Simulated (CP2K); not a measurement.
# PM6 run of CH6O2Si2 (SMILES O[Si]1([SiH3])CO1)

Aim: the vertical singlet–triplet gap of CH6O2Si2 at PM6, from 2 runs. 

The calculation is run with CP2K 2026.2.

3 further runs of the same task are left out: 3 set aside as unsound or not needed.

### 1 The system as given

The species is CH6O2Si2 (11 atoms), meant as a singlet with charge 0. As SMILES, `O[Si]1([SiH3])CO1`. The shape comes from a force field and isn't a relaxed structure. This is one conformer, not always the lowest.

Bond lengths: O1–Si2 1.585 Å, Si2–Si3 2.231 Å, Si2–C4 1.855 Å, Si2–O5 1.663 Å, C4–O5 1.387 Å, O1–H6 1.038 Å, Si3–H7 1.532 Å, Si3–H8 1.450 Å, Si3–H9 1.545 Å, C4–H10 1.031 Å, C4–H11 1.127 Å. Some angles: O1–Si2–Si3 118.7°, O1–Si2–C4 121.6°, O1–Si2–O5 109.3°, Si3–Si2–C4 119.6°, Si3–Si2–O5 112.4°, C4–Si2–O5 46.1°, Si2–C4–O5 59.7°, Si2–O5–C4 74.3°, Si2–O1–H6 116.3°, Si2–Si3–H7 112.3°.

### 2 A single-point energy at PM6

Contents of calc.inp:

```
&GLOBAL
 PROJECT_NAME calc
 RUN_TYPE ENERGY
 PRINT_LEVEL MEDIUM
&END GLOBAL

&FORCE_EVAL
 METHOD Quickstep
 &DFT
  ! Quickstep
  &QS
   METHOD PM6
   EPS_DEFAULT 1.0E-10
   &SE
    &COULOMB
     CUTOFF [angstrom] 50
     RC_RANGE [angstrom] 0
    &END COULOMB
    &EXCHANGE
     CUTOFF [angstrom] 50
     RC_RANGE [angstrom] 0
    &END EXCHANGE
   &END SE
  &END QS
  ! isolated system
  &POISSON
   PERIODIC NONE
   POISSON_SOLVER ANALYTIC
  &END POISSON
  ! SCF settings
  &SCF
   SCF_GUESS ATOMIC
   EPS_SCF 1.0E-07
   MAX_SCF 80
   ADDED_MOS 4
   &DIAGONALIZATION
    ALGORITHM STANDARD
   &END DIAGONALIZATION
   &MIXING
    METHOD DIRECT_P_MIXING
    ALPHA 0.4
   &END MIXING
  &END SCF
  &PRINT
   &MOMENTS
    PERIODIC F
    REFERENCE COM
    MAX_MOMENT 1
   &END MOMENTS
   &MO ON
    ENERGIES T
    OCCUPATION_NUMBERS T
    NDIGITS 6
    &EACH
     QS_SCF 0
    &END EACH
    ADD_LAST NUMERIC
   &END MO
   &HIRSHFELD OFF
   &END HIRSHFELD
  &END PRINT
 &END DFT
 &SUBSYS
  ! box in angstrom
  &CELL
   ABC 16.1 15.2 17.1
   PERIODIC NONE
  &END CELL
  &COORD
   UNIT bohr
   O     -3.6131564     1.5110250     0.3907954
   Si    -0.9690516     0.2347040    -0.2020117
   Si     1.4152159    -1.0775218     3.0167588
   C      0.1651621    -0.2025786    -3.4895683
   O      0.6264442     2.0426050    -2.2168377
   H     -3.8998278     3.3013515    -0.3582921
   H      3.7671690    -2.5125799     2.1302883
   H      0.1290683    -2.7775195     4.7369765
   H      2.4228179     1.0932066     4.6895444
   H      1.5378591    -1.5525990    -3.7921134
   H     -1.4579237    -0.1679967    -4.8668007
  &END COORD
  &TOPOLOGY
   &CENTER_COORDINATES
   &END CENTER_COORDINATES
  &END TOPOLOGY
 &END SUBSYS
&END FORCE_EVAL
```

Launch:

```bash
OMP_NUM_THREADS=1 cp2k.psmp calc.inp > calc.out
```

Log:

```text
CP2K| version string:                                       CP2K version 2026.2
[...]
 GLOBAL| Method name                                                        CP2K
[...]
 GLOBAL| Run type                                                         ENERGY
[...]
                             - Atoms:                                         11
[...]
                             - Spherical basis functions:                     36
[...]
 Number of electrons:                                                         30
[...]
     1 P_Mix/Diag. 0.40E+00    0.0     0.70661029       -27.3471349162 -2.73E+01
[...]
    23 DIIS/Diag.  0.53E-07    0.0     0.00000009       -34.2652795754 -5.33E-13
  *** SCF run converged in    23 steps ***
  Core-core repulsion energy [eV]:                           1919.78170488013780
  Core Hamiltonian energy [eV]:                             -1531.25108482157270
  Two-electron integral energy [eV]:                        -2641.87259107424097
  Electronic energy [eV]:                                   -2852.18738035869319
  Total energy [eV]:                                         -932.40567547855539
  Atomic reference energy [eV]:                               929.32684319852251
  Heat of formation [kcal/mol]:                               -70.99956468537567
[...]
 SE_DIPOLE| Moment [Debye]          1.58879574       0.41828888      -0.90600181
 SE_DIPOLE| Derivative [a.u.]       0.00000000       0.00000000       0.00000000
 ENERGY| Total FORCE_EVAL ( QS ) energy [hartree]            -34.265279575404691
[...]
```

It took 1 s on 1 thread of Intel Xeon 6975P-C (Granite Rapids), shared host; peak memory 0.19 GiB.

### 3 The triplet

Contents of qs.inp:

```
&force_eval
    method Quickstep
    &dft
        charge 0
        multiplicity 3
        lsd T
        &qs
            method PM6
            eps_default 1.0E-10
            &se
                &coulomb
                    cutoff [angstrom] 50
                    rc_range [angstrom] 0
                &end coulomb
                &exchange
                    cutoff [angstrom] 50
                    rc_range [angstrom] 0
                &end exchange
            &end se
        &end qs
        &poisson
            periodic NONE
            poisson_solver ANALYTIC
        &end poisson
        &scf
            scf_guess ATOMIC
            eps_scf 1.0E-07
            max_scf 150
            added_mos 2
            &diagonalization
                algorithm STANDARD
            &end diagonalization
            &mixing
                method DIRECT_P_MIXING
                alpha 0.4
            &end mixing
        &end scf
        &print
            &moments
                periodic F
                reference COM
                max_moment 1
            &end moments
            &mo ON
                energies T
                occupation_numbers T
                ndigits 6
                &each
                    qs_scf 0
                &end each
                add_last NUMERIC
            &end mo
            &hirshfeld OFF
            &end hirshfeld
        &end print
    &end dft
    &subsys
        &cell
            abc [angstrom] 16.1 15.2 17.1
            periodic NONE
        &end cell
        &coord
            UNIT bohr
            O     -3.6131564     1.5110250     0.3907954
            Si    -0.9690516     0.2347040    -0.2020117
            Si     1.4152159    -1.0775218     3.0167588
            C      0.1651621    -0.2025786    -3.4895683
            O      0.6264442     2.0426050    -2.2168377
            H     -3.8998278     3.3013515    -0.3582921
            H      3.7671690    -2.5125799     2.1302883
            H      0.1290683    -2.7775195     4.7369765
            H      2.4228179     1.0932066     4.6895444
            H      1.5378591    -1.5525990    -3.7921134
            H     -1.4579237    -0.1679967    -4.8668007
        &end coord
        &topology
            &center_coordinates
            &end center_coordinates
        &end topology
    &end subsys
&end force_eval
&global
    project_name qs
    run_type ENERGY
    print_level MEDIUM
&end global
```

Launch:

```bash
OMP_NUM_THREADS=1 cp2k.psmp -i qs.inp -o qs.out
```

Log:

```text
CP2K| version string:                                       CP2K version 2026.2
[...]
 GLOBAL| Method name                                                        CP2K
[...]
 GLOBAL| Run type                                                         ENERGY
[...]
                             - Atoms:                                         11
[...]
                             - Spherical basis functions:                     36
[...]
 Number of electrons:                                                         16
[...]
     1 P_Mix/Diag. 0.40E+00    0.0     0.44741524       -27.3471349162 -2.73E+01
[...]
   103 DIIS/Diag.  0.52E-07    0.0     0.00000010       -34.1854946283 -1.21E-13
  *** SCF run converged in   103 steps ***
  Core-core repulsion energy [eV]:                           1919.78170488013780
  Core Hamiltonian energy [eV]:                             -1522.25273334725830
  Two-electron integral energy [eV]:                        -2655.52717638086870
  Electronic energy [eV]:                                   -2850.01632153769242
  Total energy [eV]:                                         -930.23461665755497
  Atomic reference energy [eV]:                               929.32684319852251
  Heat of formation [kcal/mol]:                               -20.93375493112414
[...]
 SE_DIPOLE| Moment [Debye]          0.30422773      -0.13835311       2.23468122
 SE_DIPOLE| Derivative [a.u.]       0.00000000       0.00000000       0.00000000
 ENERGY| Total FORCE_EVAL ( QS ) energy [hartree]            -34.185494628323532
[...]
```

Wall time 1.3 s (1 thread of Intel Xeon 6975P-C (Granite Rapids), shared host); peak memory 0.18 GiB.

### 4 What came out

At PM6:

```
                                        quantity           value
                           singlet: total energy    -34.26528 Eh
                          singlet: dipole moment          1.88 D
                            singlet: HOMO energy        -8.71 eV
                            singlet: LUMO energy        -0.78 eV
                          singlet: HOMO–LUMO gap         7.92 eV
                      singlet: heat of formation  -71.0 kcal/mol
                           triplet: total energy    -34.18549 Eh
                          triplet: dipole moment          2.26 D
     triplet: HOMO energy (highest over α and β)        -6.15 eV
      triplet: LUMO energy (lowest over α and β)        -2.44 eV
                      triplet: heat of formation  -20.9 kcal/mol
vertical energy of the triplet above the singlet        2.171 eV
```

What this shows: At this shape the triplet lies 2.17 eV (50 kcal/mol) above the singlet.
